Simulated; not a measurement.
**Re2B3: a trial structure relaxed**

Aim: relax Re2B3 from this start, tetradymite type (R-3m, No. 166), and see where it ends.

Computed with an electronic-structure code (DFT PBE, scalar-relativistic, plane waves, PAW, unless a step's input says otherwise).

### 1 The starting structure

The structure is trigonal, space group R-3m (No. 166). Conventional cell: a = 2.897 Å, b = 2.897 Å, c = 20.147 Å, α = 90.00°, β = 90.00°, γ = 120.00°. Around Re (site symmetry 3m) lie 6 B at 2.03 to 2.15 Å. B (site symmetry -3m) is surrounded by 6 Re at 2.15 Å. B (site symmetry 3m) has 3 Re at 2.03 Å as nearest neighbours.

Structure file:

```
CELL_PARAMETERS angstrom
1.44871 0.83641 6.71550
-1.44871 0.83641 6.71550
0.00000 -1.67282 6.71550
ATOMIC_POSITIONS crystal
Re 0.40000 0.40000 0.40000
Re 0.60000 0.60000 0.60000
B 0.00000 0.00000 0.00000
B 0.20950 0.20950 0.20950
B 0.79050 0.79050 0.79050
```

### 2 Probe: one point at the start

File input.yaml:

```yaml
crystal:
  lattice:
    - [1.448708861, 0.8364124508, 6.7155004363]
    - [-1.448708861, 0.8364124508, 6.7155004363]
    - [0.0, -1.6728249017, 6.7155004363]
  atoms:
    - { symbol: Re, position: [0.4, 0.4, 0.4] }
    - { symbol: Re, position: [0.6, 0.6, 0.6] }
    - { symbol: B, position: [0.0, 0.0, 0.0] }
    - { symbol: B, position: [0.2095, 0.2095, 0.2095] }
    - { symbol: B, position: [0.7905, 0.7905, 0.7905] }
basis:
  ecutwfc: 420
kpoints:
  mp_grid: { grid: [6, 6, 6] }
hamiltonian:
  xc: pbe
scf:
  occupations: { method: gaussian, width: 0.1 }
  lower_state_search: "off"
output:
  forces: true
  stress: true
  eigenvalues: true
```

Run with:

```sh
> dft run input.yaml --threads 1 --pin off --max-ram 2560MiB --backend cpu --events-out ev --progress --plain --runs-dir out
```

Standard output (excerpt; [...] marks lines left out):

```text
Warning: RAYON_NUM_THREADS=1 ignored (pool sized by the plan → 1); use --threads N
[...]
Pseudopotentials: kind: paw
Pseudopotential: Re, paw, valence charge 15, recommended cutoff 420 eV (normal), Re.paw
Pseudopotential: B, paw, valence charge 3, recommended cutoff 420 eV (normal), B.paw
Functional definition: PBE
[...]
Crystal: 5 atoms, lattice volume = 48.824 Å³
Basis set: ecut = 420 eV, 971 PW (Γ), FFT grids on a1−a3, a2−a3, a3, exchange–correlation on 40×40×96 points (8 copies of the dense FFT grid, shifted against one another)
Bands: 25, of which v1, the nominal top of the filled ones, is band 20 counted from 1 (19 counted from 0)
Symmetry: 12 space group operations
[...]
SCF converged after 6 iterations
Free energy (F): -22199.056688 eV
[...]
E sigma→0 (E₀):  -22199.051306 eV
Entropy (-TS):   -0.010763 eV (-2.153 meV/atom)
Fermi energy:    19.236716 eV
[...]
--- Forces (eV/Å), atoms counted from 1 ---
  atom   1  Re     0.00000000     0.00000000    -2.11984252
  atom   2  Re     0.00000000    -0.00000000     2.11984252
  atom   3  B      0.00000000     0.00000000    -0.00000000
  atom   4  B      0.00000000     0.00000000    -4.33730365
  atom   5  B     -0.00000000    -0.00000000     4.33730365
[...]
--- Stress (GPa, compression-positive) ---
       43.509346       0.000000       0.000000
        0.000000      43.509346      -0.000000
        0.000000      -0.000000      48.951330
  P = ⅓ Tr σ = 45.3233 GPa (453.233 kbar)
--- Band table (eV; the first three rows and the last of 32) ---
[... band rows left out ...]
[...]
```

Wall time 1.1 s (1 thread of Intel Xeon 6975P-C (Granite Rapids), shared host); peak memory 0.35 GiB.

From the probe: pressure 45.3 GPa, largest force 4.34 eV/Å, gap on this mesh none (metal). Stress or forces are large, so a loose relaxation on a coarse mesh comes first.

### 3 A loose first relaxation

input.yaml, as its differences from that of step 2:

```diff
@@ -24 +24,6 @@
   eigenvalues: true
+relax:
+  adjacent_minimum: "off"
+  f_tol: 0.04
+  max_steps: 70
+  cell: { stress_tol: 0.4 }
```

Run with:

```sh
> dft run input.yaml --threads 1 --pin off --max-ram 2560MiB --backend cpu --events-out ev --progress --plain --runs-dir out
```

Standard output:

```text
Warning: RAYON_NUM_THREADS=1 ignored (pool sized by the plan → 1); use --threads N
basis.fft_grid_basis auto: the FFT boxes are laid along the combinations [[1, 0, -1], [0, 1, -1], [0, 0, 1]] of the cell's own vectors, 2.897, 2.897 and 6.921 Å long. The dense box has 20×20×48 points. Along the cell's own vectors, as sized, it would have 48×48×48, 5.76 times as many. Of the 12 symmetry operations that the crystal satisfies within crystal.symmetry.tolerance (time reversal apart; of a slab, those that keep its plane) the dense box along the cell's own vectors carries 12, and the one as laid loses 8 of those. basis.fft_grid_basis: typed keeps the cell's own vectors: state it where this run's energies or levels are differenced outside the engine with another run's, or held beside a run that keeps those vectors.
Engine: dft, x86_64-unknown-linux-gnu
Pseudopotentials: kind: paw
Pseudopotential: Re, paw, valence charge 15, recommended cutoff 420 eV (normal), Re.paw
Pseudopotential: B, paw, valence charge 3, recommended cutoff 420 eV (normal), B.paw
Functional definition: PBE
  parameter kappa = 0.804
  parameter beta = 0.06672455060314922
  exchange = pbe_x(kappa = kappa, mu = beta*pi^2/3)
  correlation = pbe_c(beta = beta)
Crystal: 5 atoms, lattice volume = 48.824 Å³
Basis set: ecut = 420 eV, 971 PW (Γ), FFT grids on a1−a3, a2−a3, a3, exchange–correlation on 40×40×96 points (8 copies of the dense FFT grid, shifted against one another)
Bands: 25, of which v1, the nominal top of the filled ones, is band 20 counted from 1 (19 counted from 0)
Symmetry: 12 space group operations
Space group: R-3m (ITA 166), of the structure as read, at distance tolerance 3.7e-5 Å
k-points: 32 of 216
Non-local potential: Re, projectors of the file, l = 0: 3, l = 1: 2, l = 2: 2, l = 3: 1
Non-local potential: B, projectors of the file, l = 0: 2, l = 1: 2, l = 2: 1
PAW form: soft (Blöchl's): semilocal exchange-correlation on the pseudo side does not see the compensation charge
PAW one-centre angular grid: Re, 590 points (default); XC on 64 Gauss nodes
PAW one-centre angular grid: B, 110 points (default); XC on 64 Gauss nodes
Initial density: superposition of atomic densities (neutral atoms: chi_scale 0, normalization atom), corrected by the library's trained network
Initial wavefunctions: pseudopotential atomic-orbital guess
Functional: x = pbe(κ = 0.804, μ = 0.2195149727645171), c = pbe(β = 0.06672455060314922)
SCF iter   1: F=—  HF=-22199.062135 eV  |F-HF|=—  |Δ(HF+E_count)|=         —  Δρ=9.20e-3  dr2=6.20e-2  ethr=1.77e-3  ⟨swp⟩=5.6  Hψ=3511  notcnv=0
preconditioner: auto → Kerker (q_TF=auto, 2.628 Å⁻¹)  [metal: Δε(μ)=0.013 eV  Ē_g=7.538 eV  σ=0.100 eV  W_gap=0.07  n_scr=16 (ndim 8)  ℏωp=25.5 eV  f_vac=0.000  D(μ)=2.08/eV (n_scr^D=16)]
SCF iter   2: F=—  HF=-22199.058860 eV  |F-HF|=—  |Δ(HF+E_count)|=   3.28e-3  Δρ=5.37e-3  dr2=2.21e-2  ethr=1.59e-4  ⟨swp⟩=1.0  Hψ=1056  notcnv=0
SCF iter   3: F=—  HF=-22199.056741 eV  |F-HF|=—  |Δ(HF+E_count)|=   2.12e-3  Δρ=5.51e-4  dr2=2.43e-4  ethr=5.67e-5  ⟨swp⟩=2.2  Hψ=1017  notcnv=0
SCF iter   4: F=—  HF=-22199.056703 eV  |F-HF|=—  |Δ(HF+E_count)|=   3.75e-5  Δρ=1.57e-4  dr2=9.59e-6  ethr=6.24e-7  ⟨swp⟩=2.0  Hψ=1111  notcnv=0
SCF iter   5: F=—  HF=-22199.056688 eV  |F-HF|=—  |Δ(HF+E_count)|=   1.53e-5  Δρ=3.50e-5  dr2=7.97e-7  ethr=2.46e-8  ⟨swp⟩=2.2  Hψ=1086  notcnv=0
SCF iter   6: F=-22199.056688 eV  HF=-22199.056688 eV  |F-HF|=2.39e-9  |Δ(HF+E_count)|=   3.56e-8  Δρ=6.14e-6  dr2=1.30e-8  ethr=2.56e-10  ⟨swp⟩=7.5  Hψ=3364  notcnv=0
SCF 1 converged in 6 iterations: F = -22199.056688 eV  dr2 = 1.30e-8
relax step   1: F+E_penalty+E_count = -22199.05668802 eV  Δ(F+E_penalty+E_count) = +0.000e0 eV  max|allowed force component| = 4.337e0 eV/Å  Δτ_max = 0.0000 Å  P = +45.323 GPa  Ω = 48.824 Å³  (6 SCF iters, dr2 threshold 1.00e-7 eV, accepted)
Crystal: 5 atoms, lattice volume = 54.132 Å³
Basis set: ecut = 420 eV, 1031 PW (Γ), FFT grids on a1−a3, a2−a3, a3, exchange–correlation on 40×40×96 points (8 copies of the dense FFT grid, shifted against one another)
Initial density: handed on by an earlier stage of this run
Initial wavefunctions: those handed on with the density
iter 1 solved again at ethr=7.46e-4 eV; its pass at ethr=3.10e-3 eV (dr2=2.91e-1 eV) is discarded
SCF iter   1: F=—  HF=-22200.363809 eV  |F-HF|=—  |Δ(HF+E_count)|=         —  Δρ=1.86e-2  dr2=2.93e-1  ethr=7.46e-4  ⟨swp⟩=1.0  Hψ=4166  notcnv=0
preconditioner: auto → Kerker (q_TF=auto, 2.583 Å⁻¹)  [metal: Δε(μ)=0.012 eV  Ē_g=6.717 eV  σ=0.100 eV  W_gap=0.07  n_scr=16 (ndim 8)  ℏωp=24.2 eV  f_vac=0.000  D(μ)=3.12/eV (n_scr^D=36)]
SCF iter   2: F=—  HF=-22200.310775 eV  |F-HF|=—  |Δ(HF+E_count)|=   5.30e-2  Δρ=1.10e-2  dr2=1.09e-1  ethr=7.46e-4  ⟨swp⟩=1.4  Hψ=822  notcnv=0
SCF iter   3: F=—  HF=-22200.278790 eV  |F-HF|=—  |Δ(HF+E_count)|=   3.20e-2  Δρ=1.31e-3  dr2=1.58e-3  ethr=2.79e-4  ⟨swp⟩=2.0  Hψ=1273  notcnv=0
SCF iter   4: F=—  HF=-22200.278669 eV  |F-HF|=—  |Δ(HF+E_count)|=   1.21e-4  Δρ=3.72e-4  dr2=6.27e-5  ethr=4.06e-6  ⟨swp⟩=2.0  Hψ=1121  notcnv=0
SCF iter   5: F=—  HF=-22200.278653 eV  |F-HF|=—  |Δ(HF+E_count)|=   1.60e-5  Δρ=6.93e-5  dr2=5.14e-6  ethr=1.61e-7  ⟨swp⟩=2.5  Hψ=1155  notcnv=0
SCF iter   6: F=-22200.278653 eV  HF=-22200.278653 eV  |F-HF|=1.15e-8  |Δ(HF+E_count)|=   4.68e-8  Δρ=1.76e-5  dr2=1.74e-7  ethr=1.28e-9  ⟨swp⟩=5.6  Hψ=3273  notcnv=0
SCF 2 converged in 6 iterations: F = -22200.278653 eV  dr2 = 1.74e-7
relax step   2: F+E_penalty+E_count = -22200.27865275 eV  Δ(F+E_penalty+E_count) = -1.222e0 eV  max|allowed force component| = 1.864e0 eV/Å  Δτ_max = 0.1048 Å  P = -2.001 GPa  Ω = 54.132 Å³  energy of the carried Pulay correction = -8.087e-3 eV  (6 SCF iters, dr2 threshold 5.00e-7 eV, accepted)
Crystal: 5 atoms, lattice volume = 51.887 Å³
Basis set: ecut = 420 eV, 989 PW (Γ), FFT grids on a1−a3, a2−a3, a3, exchange–correlation on 40×40×96 points (8 copies of the dense FFT grid, shifted against one another)
iter 1 solved again at ethr=2.95e-3 eV; its pass at ethr=3.10e-3 eV (dr2=1.15e0 eV) is discarded
SCF iter   1: F=—  HF=-22201.330805 eV  |F-HF|=—  |Δ(HF+E_count)|=         —  Δρ=3.21e-2  dr2=1.17e0  ethr=2.95e-3  ⟨swp⟩=1.0  Hψ=4657  notcnv=0
preconditioner: auto → Kerker (q_TF=auto, 2.602 Å⁻¹)  [metal: Δε(μ)=0.037 eV  Ē_g=6.949 eV  σ=0.100 eV  W_gap=0.20  n_scr=16 (ndim 8)  ℏωp=24.7 eV  f_vac=0.000  D(μ)=3.21/eV (n_scr^D=36)]
SCF iter   2: F=—  HF=-22201.175892 eV  |F-HF|=—  |Δ(HF+E_count)|=   1.55e-1  Δρ=1.79e-2  dr2=3.76e-1  ethr=2.95e-3  ⟨swp⟩=1.2  Hψ=807  notcnv=0
SCF iter   3: F=—  HF=-22201.103816 eV  |F-HF|=—  |Δ(HF+E_count)|=   7.21e-2  Δρ=1.93e-3  dr2=1.89e-3  ethr=9.63e-4  ⟨swp⟩=2.1  Hψ=1162  notcnv=0
SCF iter   4: F=—  HF=-22201.103480 eV  |F-HF|=—  |Δ(HF+E_count)|=   3.35e-4  Δρ=4.20e-4  dr2=2.46e-4  ethr=4.86e-6  ⟨swp⟩=2.1  Hψ=1259  notcnv=0
SCF iter   5: F=—  HF=-22201.103473 eV  |F-HF|=—  |Δ(HF+E_count)|=   7.79e-6  Δρ=1.03e-4  dr2=6.10e-6  ethr=6.31e-7  ⟨swp⟩=2.3  Hψ=1004  notcnv=0
SCF iter   6: F=-22201.103472 eV  HF=-22201.103472 eV  |F-HF|=4.34e-8  |Δ(HF+E_count)|=   5.37e-7  Δρ=1.92e-5  dr2=1.82e-7  ethr=1.28e-9  ⟨swp⟩=6.0  Hψ=3402  notcnv=0
SCF 3 converged in 6 iterations: F = -22201.103472 eV  dr2 = 1.82e-7
relax step   3: F+E_penalty+E_count = -22201.10347209 eV  Δ(F+E_penalty+E_count) = -8.248e-1 eV  max|allowed force component| = 2.416e0 eV/Å  Δτ_max = 0.1990 Å  P = -5.648 GPa  Ω = 51.887 Å³  energy of the carried Pulay correction = -4.771e-3 eV  (6 SCF iters, dr2 threshold 5.00e-7 eV, accepted)
[... from here on, the SCF cycles and remarks between the steps are left out ...]
relax step   4: F+E_penalty+E_count = -22201.99812167 eV  Δ(F+E_penalty+E_count) = -8.946e-1 eV  max|allowed force component| = 1.543e0 eV/Å  Δτ_max = 0.1963 Å  P = -4.011 GPa  Ω = 49.835 Å³  energy of the carried Pulay correction = -1.608e-3 eV  (7 SCF iters, dr2 threshold 5.00e-7 eV, accepted)
relax step   5: F+E_penalty+E_count = -22202.53142439 eV  Δ(F+E_penalty+E_count) = -5.333e-1 eV  max|allowed force component| = 8.588e-1 eV/Å  Δτ_max = 0.1949 Å  P = +2.958 GPa  Ω = 47.912 Å³  energy of the carried Pulay correction = +1.478e-3 eV  (6 SCF iters, dr2 threshold 5.00e-7 eV, accepted)
relax step   6: F+E_penalty+E_count = -22203.04088754 eV  Δ(F+E_penalty+E_count) = -5.095e-1 eV  max|allowed force component| = 9.984e-1 eV/Å  Δτ_max = 0.1731 Å  P = +3.344 GPa  Ω = 47.215 Å³  energy of the carried Pulay correction = +2.627e-3 eV  (6 SCF iters, dr2 threshold 5.00e-7 eV, accepted)
relax step   7: F+E_penalty+E_count = -22203.21516576 eV  Δ(F+E_penalty+E_count) = -1.743e-1 eV  max|allowed force component| = 8.247e-1 eV/Å  Δτ_max = 0.1952 Å  P = +7.745 GPa  Ω = 46.708 Å³  energy of the carried Pulay correction = +3.473e-3 eV  (6 SCF iters, dr2 threshold 5.00e-7 eV, accepted)
relax step   8: F+E_penalty+E_count = -22203.27362245 eV  Δ(F+E_penalty+E_count) = -5.846e-2 eV  max|allowed force component| = 8.668e-1 eV/Å  Δτ_max = 0.0316 Å  P = +2.542 GPa  Ω = 47.222 Å³  energy of the carried Pulay correction = +2.615e-3 eV  (6 SCF iters, dr2 threshold 5.00e-7 eV, accepted)
relax step   9: F+E_penalty+E_count = -22203.32122656 eV  Δ(F+E_penalty+E_count) = -4.760e-2 eV  max|allowed force component| = 5.327e-1 eV/Å  Δτ_max = 0.0548 Å  P = -4.138 GPa  Ω = 48.153 Å³  energy of the carried Pulay correction = +1.086e-3 eV  (6 SCF iters, dr2 threshold 5.00e-7 eV, accepted)
relax step  10: F+E_penalty+E_count = -22203.34403423 eV  Δ(F+E_penalty+E_count) = -2.281e-2 eV  max|allowed force component| = 1.917e-1 eV/Å  Δτ_max = 0.0316 Å  P = +0.091 GPa  Ω = 47.633 Å³  energy of the carried Pulay correction = +1.936e-3 eV  (6 SCF iters, dr2 threshold 5.00e-7 eV, accepted)
relax step  11: F+E_penalty+E_count = -22203.34588024 eV  Δ(F+E_penalty+E_count) = -1.846e-3 eV  max|allowed force component| = 1.356e-2 eV/Å  Δτ_max = 0.0097 Å  P = +0.207 GPa  Ω = 47.572 Å³  energy of the carried Pulay correction = +2.036e-3 eV  (6 SCF iters, dr2 threshold 5.00e-7 eV, accepted)
relax step  12: F+E_penalty+E_count = -22203.35272581 eV  Δ(F+E_penalty+E_count) = -6.846e-3 eV  max|allowed force component| = 1.378e-2 eV/Å  Δτ_max = 0.0000 Å  P = +0.306 GPa  Ω = 47.572 Å³  stress off target by 4.24e-1 GPa  SCF on the basis re-selected at this cell (its energy is not comparable with the rows above)  (6 SCF iters)
relax step  13: F+E_penalty+E_count = -22203.35273118 eV  Δ(F+E_penalty+E_count) = -5.365e-6 eV  max|allowed force component| = 4.458e-3 eV/Å  Δτ_max = 0.0017 Å  P = -0.090 GPa  Ω = 47.634 Å³  energy of the carried Pulay correction = -9.204e-5 eV  (6 SCF iters, dr2 threshold 4.50e-7 eV, accepted)
iter 1 solved again at ethr=1.17e-7 eV; its pass at ethr=3.10e-3 eV (dr2=4.57e-5 eV) is discarded
SCF iter   1: F=—  HF=-22203.352818 eV  |F-HF|=—  |Δ(HF+E_count)|=         —  Δρ=1.21e-5  dr2=3.78e-9  ethr=1.17e-7  ⟨swp⟩=3.8  Hψ=5444  notcnv=0
eigensolver tolerance schedule: the retry pair's looser diagonalisation over-reported the residual by 12065.64 of it (diagonalisation noise at 0.84 of the residual, at the tolerance the schedule requests for it); recorded, not acted on — ethr = c·dr2/N_el stays at c = 1.0e-1
preconditioner: auto → Kerker (q_TF=auto, 2.639 Å⁻¹)  [metal: Δε(μ)=0.117 eV  Ē_g=8.221 eV  σ=0.100 eV  W_gap=0.49  n_scr=16 (ndim 8)  ℏωp=25.8 eV  f_vac=0.000  D(μ)=0.65/eV (n_scr^D=2)]
SCF iter   2: F=—  HF=-22203.352813 eV  |F-HF|=—  |Δ(HF+E_count)|=   5.14e-6  Δρ=6.18e-6  dr2=9.34e-10  ethr=9.70e-12  ⟨swp⟩=3.0  Hψ=1708  notcnv=0
iter 3 did not close the SCF: its close was put off for the readings that it lacked (scf_convergence_deferred on its scf_iter line)
SCF iter   3: F=-22203.352813 eV  HF=-22203.352813 eV  |F-HF|=8.37e-11  |Δ(HF+E_count)|=   2.28e-8  Δρ=4.34e-7  dr2=1.04e-11  ethr=2.39e-12  ⟨swp⟩=2.9  Hψ=1412  notcnv=0
iter 4 did not close the SCF: its close was put off for the readings that it lacked (scf_convergence_deferred on its scf_iter line)
SCF iter   4: F=-22203.352813 eV  HF=-22203.352813 eV  |F-HF|=3.64e-12  |Δ(HF+E_count)|=  8.00e-11  Δρ=7.89e-8  dr2=1.35e-12  ethr=1.00e-12  ⟨swp⟩=1.0  Hψ=800  notcnv=0
iter 5 did not close the SCF: its close was put off for the readings that it lacked (scf_convergence_deferred on its scf_iter line)
SCF iter   5: F=-22203.352813 eV  HF=-22203.352813 eV  |F-HF|=7.28e-12  |Δ(HF+E_count)|=  7.28e-12  Δρ=9.56e-9  dr2=3.12e-14  ethr=1.00e-12  ⟨swp⟩=1.0  Hψ=800  notcnv=0
iter 6 did not close the SCF: its close was put off for the readings that it lacked (scf_convergence_deferred on its scf_iter line)
SCF iter   6: F=-22203.352813 eV  HF=-22203.352813 eV  |F-HF|=7.28e-12  |Δ(HF+E_count)|=  7.28e-12  Δρ=2.01e-9  dr2=2.50e-15  ethr=1.00e-12  ⟨swp⟩=1.0  Hψ=800  notcnv=0
SCF iter   7: F=-22203.352813 eV  HF=-22203.352813 eV  |F-HF|=7.28e-12  |Δ(HF+E_count)|=  7.28e-12  Δρ=6.16e-10  dr2=2.37e-16  ethr=1.00e-12  ⟨swp⟩=1.2  Hψ=1796  notcnv=0
SCF 14 converged in 7 iterations: F = -22203.352813 eV  dr2 = 2.37e-16
relax step  14: F+E_penalty+E_count = -22203.35281335 eV  Δ(F+E_penalty+E_count) = -8.217e-5 eV  max|allowed force component| = 4.461e-3 eV/Å  Δτ_max = 0.0000 Å  P = -0.089 GPa  Ω = 47.634 Å³  stress off target by 9.29e-2 GPa  SCF on the basis re-selected at this cell (its energy is not comparable with the rows above)  (7 SCF iters)
basis re-selected at this cell: Δ(F+E_penalty+E_count) = -8.217e-5 eV, ΔP = +0.001 GPa vs the last step (what re-selecting the basis moved, of the pressure what is left beyond the Pulay correction that the steps carried, after the strain that the cell walked since its last selection, with what the two solves' SCF thresholds leave and, on support functions, any second-order correction that the steps lacked; it is no measure of the basis error at this ecutwfc). This SCF's stress stands 9.29e-2 GPa from its target on what of the cell is left free (relax.cell.stress_tol is 4.00e-1 GPa) and its largest allowed force component is 4.46e-3 eV/Å (relax.f_tol is 4.00e-2 eV/Å): within both
SCF converged after 7 iterations
Free energy (F): -22203.352813 eV
Harris-Foulkes:  -22203.352813 eV  (|F-HF|=7.28e-12)
Internal energy: -22203.349554 eV  (E = F + TS)
E sigma→0 (E₀):  -22203.351184 eV
Entropy (-TS):   -0.003259 eV (-0.652 meV/atom)
Fermi energy:    20.513322 eV
--- Per-component energies (eV) ---
  E_band       = -165.533448
  E_kinetic    = 1235.405501
  E_local      = -1891.475714  (includes V_loc(G=0)·N_el)
  E_nonlocal   = 132.376830
  E_hartree    = 688.723519
  E_xc         = -905.990938
  E_vxc        = -725.108883  (∫ρ·V_xc dr)
  E_paw        = -17554.116177  (= ΣΔE_a)
  E_vpaw       = -294.178060  (= ΣTr[D̂ρ^β])
  E_aug_tail   = -0.000160  (compensation charges beyond the density's cutoff)
  E_ewald      = -3908.272415
  E_smearing   = -0.003259  (= −TS)
  E_closure    = 0.000000  (closes the sum)
  Σ components = -22203.352813   (vs F -22203.352813, Δ=0.00e0)
--- Forces (eV/Å), atoms counted from 1 ---
  atom   1  Re    -0.00000000     0.00000000    -0.00092141
  atom   2  Re     0.00000000    -0.00000000     0.00092141
  atom   3  B      0.00000000     0.00000000    -0.00000000
  atom   4  B      0.00000000    -0.00000000     0.00446091
  atom   5  B     -0.00000000     0.00000000    -0.00446091
  max |Σ_I F_I| component: 8.67e-19 eV/Å
--- Stress (GPa, compression-positive) ---
       -0.092945       0.000000      -0.000000
        0.000000      -0.092945      -0.000000
       -0.000000      -0.000000      -0.082254
  P = ⅓ Tr σ = -0.0894 GPa (-0.894 kbar)
--- Band table (eV; the first three rows and the last of 32) ---
  k-point 0: bands = ["-60.0789", "-60.0666", "-22.3279", "-22.0327", "-21.8589", "-21.8589", "-21.8495", "-21.8495", "5.2339", "10.5557", "11.1204", "15.2305", "15.2305", "15.7804", "16.7173", "16.7173", "17.8736", "17.8736", "19.5559", "19.7505", "19.7505", "21.8745", "21.8745", "22.3595", "25.0555"]
  k-point 1: bands = ["-60.0743", "-60.0627", "-22.3063", "-22.0309", "-21.9461", "-21.9256", "-21.8784", "-21.8697", "5.7760", "10.8545", "11.5663", "13.8858", "14.7335", "15.6435", "16.2108", "17.2551", "17.3361", "18.2346", "18.3311", "19.3643", "21.2374", "22.4567", "22.4854", "22.6769", "24.7231"]
  k-point 2: bands = ["-60.0652", "-60.0550", "-22.2628", "-22.1215", "-22.0826", "-22.0158", "-21.9164", "-21.9106", "7.1448", "10.4862", "11.9951", "13.6507", "13.9558", "14.9004", "15.8000", "15.8848", "17.3768", "18.5809", "19.8208", "20.1462", "21.3709", "21.7037", "23.2727", "24.4072", "25.8270"]
  k-point 31: bands = ["-60.0746", "-60.0709", "-22.2261", "-22.1374", "-21.8681", "-21.8681", "-21.8402", "-21.8402", "5.6245", "8.6810", "13.8987", "14.3933", "14.9810", "14.9810", "17.3028", "17.3028", "18.1026", "18.1026", "18.9708", "18.9708", "20.4335", "21.1358", "21.7517", "21.7517", "25.2125"]
--- Relaxed structure (12 steps of the walk, 12 accepted, 2 SCFs on fresh bases) ---
  F+E_penalty+E_count = -22203.35281335 eV   max|allowed force component| = 4.461e-3 eV/Å   (the final SCF, on the basis selected at the relaxed cell)
  cell:  # Å, volume = 47.6340 Å³
    - [1.54442086545424, 0.8916718023977739, 5.764940646509322]
    - [-1.54442086545424, 0.8916718023977739, 5.764940646509322]
    - [-3.410613869903263e-32, -1.7833436048384699, 5.7649406465026845]
  atoms:
    - { symbol: Re, position: [0.4141252856207868, 0.4141252856207868, 0.41412528562078676] }
    - { symbol: Re, position: [0.5858747143792131, 0.5858747143792131, 0.5858747143792133] }
    - { symbol: B, position: [-7.555752866598624e-19, -7.555752866598614e-19, -7.555752866644885e-19] }
    - { symbol: B, position: [0.16136275712281797, 0.16136275712281797, 0.16136275712281808] }
    - { symbol: B, position: [0.8386372428771819, 0.8386372428771819, 0.8386372428771819] }
```

Run time: 16 s. Hardware: 1 thread of Intel Xeon 6975P-C (Granite Rapids), shared host; peak memory 0.37 GiB.

Step by step:

```csv
step,energy from step 1 (eV/cell),largest force component (eV/Å),pressure (GPa),volume (Å³)
1,0.0000,4.3373,45.32,48.82
2,-1.2220,1.8638,-2.00,54.13
3,-2.0468,2.4165,-5.65,51.89
4,-2.9414,1.5426,-4.01,49.84
5,-3.4747,0.8588,2.96,47.91
6,-3.9842,0.9984,3.34,47.22
7,-4.1585,0.8247,7.75,46.71
8,-4.2169,0.8668,2.54,47.22
9,-4.2645,0.5327,-4.14,48.15
10,-4.2873,0.1917,0.09,47.63
11,-4.2892,0.0136,0.21,47.57
12,-4.2960,0.0138,0.31,47.57
13,-4.2960,0.0045,-0.09,47.63
14,-4.2961,0.0045,-0.09,47.63
```

Step 1 is the start. Steps 12, 14 each repeat the geometry before them on a plane-wave basis chosen anew, so the energy can jump there without any move.

Lengths and angles in the start's conventional setting:

|  | before | after | change |
| --- | --- | --- | --- |
| a (Å) | 2.897 | 3.089 | +6.6 % |
| b (Å) | 2.897 | 3.089 | +6.6 % |
| c (Å) | 20.147 | 17.295 | -14.2 % |
| volume (Å³/atom) | 9.76 | 9.53 | -2.4 % |
| shortest distance (Å) | 2.031 | 1.793 | -11.7 % |
| space group (0.01 Å) | R-3m | R-3m | same |

The run keeps the 12 symmetry operations of the start, so it could not have lowered the symmetry.

(Part 1 of 2 ends here.)
